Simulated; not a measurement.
# Db⁴⁺ in [Hg] 5f14 6p5.5 6d1 7p0.5: an all-electron calculation

Wanted: eigenvalues, radial structure and energy terms of the dubnium ion Db4+.

The numbers are computed with a radial shooting solver on a logarithmic mesh, Libxc functionals (scalar-relativistic Kohn-Sham, Wu-Cohen GGA, spin-unpolarised, spherical densities, finite nucleus), except any that are marked as measured or tabulated.

### Step 1. The atom as given

- element: dubnium (Z = 105)
- charge: +4
- electrons: 101
- configuration: [Hg] 5f14 6p5.5 6d1 7p0.5
- nuclear rms radius: 5.9599 fm

In the logs a row gives level, spin channel, occupation and eigenvalue; Etot, Ekin, Encl (electron-nucleus), Eh (Hartree) and Exc are energies, all in hartree; err is the last residual, it the number of iterations.

### Step 2. The calculation

Settings of this run:

```text
Z 105
configuration [Hg] 5f14 6p5.5 6d1 7p0.5 7s0 6f0 7d0
relativity scalar-relativistic
functional wc,pbe
spin unpolarised
nucleus finite rms 5.9599 fm
c 137.035999084
```

What it wrote:

```text
1s      1   2.0000       -5940.91186482
2s      1   2.0000       -1173.77585376
2p      1   6.0000        -920.48552718
3s      1   2.0000        -309.69108576
3p      1   6.0000        -241.36426332
3d      1  10.0000        -193.93749192
4s      1   2.0000         -86.07000320
4p      1   6.0000         -63.88697877
4d      1  10.0000         -45.81333921
4f      1  14.0000         -28.13796959
5s      1   2.0000         -21.84113985
5p      1   6.0000         -14.60968155
5d      1  10.0000          -8.25880484
5f      1  14.0000          -2.45380474
6s      1   2.0000          -4.66589163
6p      1   5.5000          -2.90265652
6d      1   1.0000          -1.48083534
7p      1   0.5000          -1.03706661
7s      1   0.0000          -1.43986260
6f      1   0.0000          -0.64438242
7d      1   0.0000          -0.67334163
Etot -39442.0522096901
Ekin 49639.124905754594
Encl -102668.94872814353
Eh 14187.407016315232
Exc -599.6354036163954
err 1.4000444075504787e-08
it 15
```

### Step 3. Orbitals and density

Sizes of the orbitals, from the radial functions (bohr):

| level | occupation | energy (eV) | <r> | outermost maximum (interpolated) | 90 % within | nodes |
| --- | --- | --- | --- | --- | --- | --- |
| 1s | 2 | -161660 | 0.01105 | 0.00622 | 0.0208 | 0 |
| 2s | 2 | -31940 | 0.04635 | 0.0388 | 0.0730 | 1 |
| 2p | 6 | -25048 | 0.04520 | 0.0348 | 0.0743 | 0 |
| 3s | 2 | -8427.1 | 0.1203 | 0.111 | 0.177 | 2 |
| 3p | 6 | -6567.9 | 0.1279 | 0.118 | 0.192 | 1 |
| 3d | 10 | -5277.3 | 0.1173 | 0.0969 | 0.181 | 0 |
| 4s | 2 | -2342.1 | 0.2573 | 0.246 | 0.368 | 3 |
| 4p | 6 | -1738.5 | 0.2835 | 0.270 | 0.408 | 2 |
| 4d | 10 | -1246.6 | 0.2927 | 0.273 | 0.431 | 1 |
| 4f | 14 | -765.67 | 0.2806 | 0.232 | 0.428 | 0 |
| 5s | 2 | -594.33 | 0.5154 | 0.496 | 0.725 | 4 |
| 5p | 6 | -397.55 | 0.5894 | 0.560 | 0.836 | 3 |
| 5d | 10 | -224.73 | 0.6745 | 0.621 | 0.976 | 2 |
| 6s | 2 | -126.97 | 1.103 | 1.02 | 1.56 | 5 |
| 6p | 5.5 | -78.985 | 1.373 | 1.24 | 1.96 | 4 |
| 5f | 14 | -66.771 | 0.8876 | 0.721 | 1.38 | 1 |
| 6d | 1 | -40.296 | 1.909 | 1.65 | 2.79 | 3 |
| 7s | 0 | -39.181 | 2.470 | 2.29 | 3.47 | 6 |
| 7p | 0.5 | -28.220 | 3.114 | 2.91 | 4.38 | 5 |
| 7d | 0 | -18.323 | 4.241 | 4.08 | 5.96 | 4 |
| 6f | 0 | -17.535 | 3.588 | 3.15 | 5.24 | 2 |

The radial density on a logarithmic grid:

| r (bohr) | 4πr²ρ (e/bohr) |
| --- | --- |
| 0.000662 | 28.77 |
| 0.00107 | 49.42 |
| 0.00174 | 80.51 |
| 0.00284 | 119.2 |
| 0.00462 | 152.3 |
| 0.00753 | 157.6 |
| 0.0123 | 138.4 |
| 0.0200 | 158.5 |
| 0.0323 | 213.9 |
| 0.0526 | 178.4 |
| 0.0857 | 202.6 |
| 0.140 | 161.9 |
| 0.228 | 161.1 |
| 0.371 | 77.90 |
| 0.604 | 60.12 |
| 0.976 | 27.89 |
| 1.59 | 7.797 |
| 2.59 | 0.8134 |
| 4.22 | 0.1028 |

Slater integrals of the outer shells (eV):

| integral | shells | value |
| --- | --- | --- |
| F0 | 7p, 7p | 7.848 |
| F2 | 7p, 7p | 4.356 |
| F0 | 7p, 6d | 9.179 |
| F2 | 7p, 6d | 3.755 |
| G1 | 7p, 6d | 1.855 |
| G3 | 7p, 6d | 1.541 |
| F0 | 7p, 5f | 10.125 |
| F2 | 7p, 5f | 1.917 |
| G2 | 7p, 5f | 0.510 |
| G4 | 7p, 5f | 0.464 |

X-ray form factor f at sin θ/λ (1/Å): 0.05: 100.13, 0.15: 94.14, 0.25: 85.30, 0.4: 71.77, 0.6: 57.79, 1: 41.32, 1.5: 30.00.

### Step 4. What came out

```
                        quantity                value
                    total energy  -39442.0522 hartree
exchange-correlation share of it               1.52 %
                            −T/E               1.2585
          highest occupied level       7p, -28.220 eV
    most extended occupied level  7p, <r> = 3.11 bohr
 radius at density 0.001 e/bohr³            3.78 bohr
    maxima of the radial density                    5
```

**Reading.** 7 principal shells are occupied and 5 maxima appear in the radial density; where shells overlap, one shows as a shoulder or not at all. −T/E is 1.259: with relativity the kinetic term as defined here no longer equals −E. This is not the tabulated ground configuration, so its levels and sizes aren't those of the ground state, and no measured value stands beside it.

The run behind this took 0.22 s of wall time on one thread (processor not recorded).
